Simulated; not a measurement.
**CH5AlFN: rigid scan of one bond length**

Wanted for CH5AlFN: a rigid scan of one bond length.

All numbers are computed with an electronic-structure code, driven from Python. Level of theory: Hartree-Fock/def2-SVP.

## Step 1: The system

Bond lengths: C1–N2 1.440 Å, N2–Al3 1.893 Å, Al3–F4 1.890 Å, C1–H5 1.172 Å, C1–H6 1.146 Å, C1–H7 1.086 Å, N2–H8 1.026 Å, Al3–H9 1.648 Å. Angles: C1–N2–Al3 108.7°, C1–N2–H8 105.8°, Al3–N2–H8 106.0°, N2–C1–H5 107.7°, N2–C1–H6 111.1°, N2–C1–H7 115.7°, H5–C1–H6 103.1°, H5–C1–H7 107.8°, H6–C1–H7 110.7°, N2–Al3–F4 121.0°, N2–Al3–H9 121.6°, F4–Al3–H9 117.3°.

The script holds or builds the structure itself.

## Step 2: Script

Contents of scan.py:

```python
import dft as az
from ase import Atoms
import numpy as np

atoms = Atoms(["C", "N", "Al", "F", "H", "H", "H", "H", "H"], positions=[
    [-0.3239, 0.7468, -0.869],
    [-0.8413, -0.2648, 0.0151],
    [0.5118, -0.7418, 1.2498],
    [2.2098, -1.3217, 0.6566],
    [-1.1791, 1.0386, -1.6156],
    [-0.1262, 1.7249, -0.305],
    [0.5445, 0.4603, -1.4554],
    [-0.9947, -1.0936, -0.5693],
    [0.2875, -0.595, 2.8756],
])
geometry = az.Crystal.molecule_from_ase(atoms)

symbols = [site.symbol for site in geometry.cartesian_sites]
start = np.array([site.position_ang for site in geometry.cartesian_sites])
axis = (start[2] - start[1]) / np.linalg.norm(start[2] - start[1])
moving = [2, 3, 8]
lengths, energies = [1.666, 1.741, 1.817, 1.893, 1.969, 2.044, 2.12, 2.234], []
for length in lengths:
    xyz = start.copy()
    xyz[moving] += (length - np.linalg.norm(start[2] - start[1])) * axis
    point = az.Crystal.molecule()
    for symbol, xyz in zip(symbols, xyz):
        point = point.atom(symbol, xyz.tolist())
    job = (
        point.calculation()
        .basis(gaussian="def2-SVP")
        .functional("hf")
    )
    rep = job.run().report
    energies.append(rep["free_energy_ev"])
    print(f"r = {length:6.3f} A  E = {energies[-1]:.5f} eV  <S^2> = {abs(rep['mean_field']['state']['spin_squared']):.3f}")

fit = np.polynomial.Polynomial.fit(lengths, np.array(energies) - min(energies), 4).convert()
roots = [r.real for r in fit.deriv().roots() if abs(r.imag) < 1e-9 and fit.deriv(2)(r.real) > 0]
r_e = min(roots, key=lambda r: abs(r - lengths[int(np.argmin(energies))]))
print(f"minimum of the fit at {r_e:.4f} A, force constant {fit.deriv(2)(r_e):.2f} eV/A^2")
```

## Step 3: Running it

Started as:

```bash
> python scan.py
```

The log of the run:

```text
r =  1.666 A  E = -11874.77401 eV  <S^2> = 0.000
r =  1.741 A  E = -11875.01078 eV  <S^2> = 0.000
r =  1.817 A  E = -11875.07068 eV  <S^2> = 0.000
r =  1.893 A  E = -11875.00239 eV  <S^2> = 0.000
r =  1.969 A  E = -11874.84450 eV  <S^2> = 0.000
r =  2.044 A  E = -11874.62822 eV  <S^2> = 0.000
r =  2.120 A  E = -11874.36805 eV  <S^2> = 0.000
r =  2.234 A  E = -11873.93208 eV  <S^2> = 0.000
minimum of the fit at 1.8109 A, force constant 23.00 eV/A^2
```

Wall time 4.3 s (1 thread of Intel Xeon Gold 6455B (Sapphire Rapids), shared host); peak memory 0.21 GiB.

## Step 4: What each run gave

From the records of these 8 runs:

```tsv
run	distance (Å)	energy from run 3 (eV)	SCF cycles	CPU time (s)
1	1.67	0.2967	13	0.46
2	1.74	0.0599	13	0.46
3	1.82	0.0000	13	0.44
4	1.89	0.0683	13	0.46
5	1.97	0.2262	13	0.45
6	2.04	0.4425	13	0.45
7	2.12	0.7026	13	0.46
8	2.23	1.1386	13	0.44
```

## Step 5: Summary of results

```
                        quantity     value
bond length at the fit's minimum  1.8109 Å
                   runs compared         8
                 range of energy  1.139 eV
      lowest point, distance (Å)      1.82
```

The lowest point, at 1.82, lies inside the range. The ends stand 0.297 and 1.14 eV above it. What to keep in mind:
- Total energies depend on the basis set; only differences at equal settings carry meaning.
- The rest of the molecule is held rigid at a force-field or estimated start geometry, and the basis set is modest; single-reference methods fail as a bond breaks.
- Hartree-Fock leaves correlation out, so bond, atomisation and ionisation energies come out well too low.
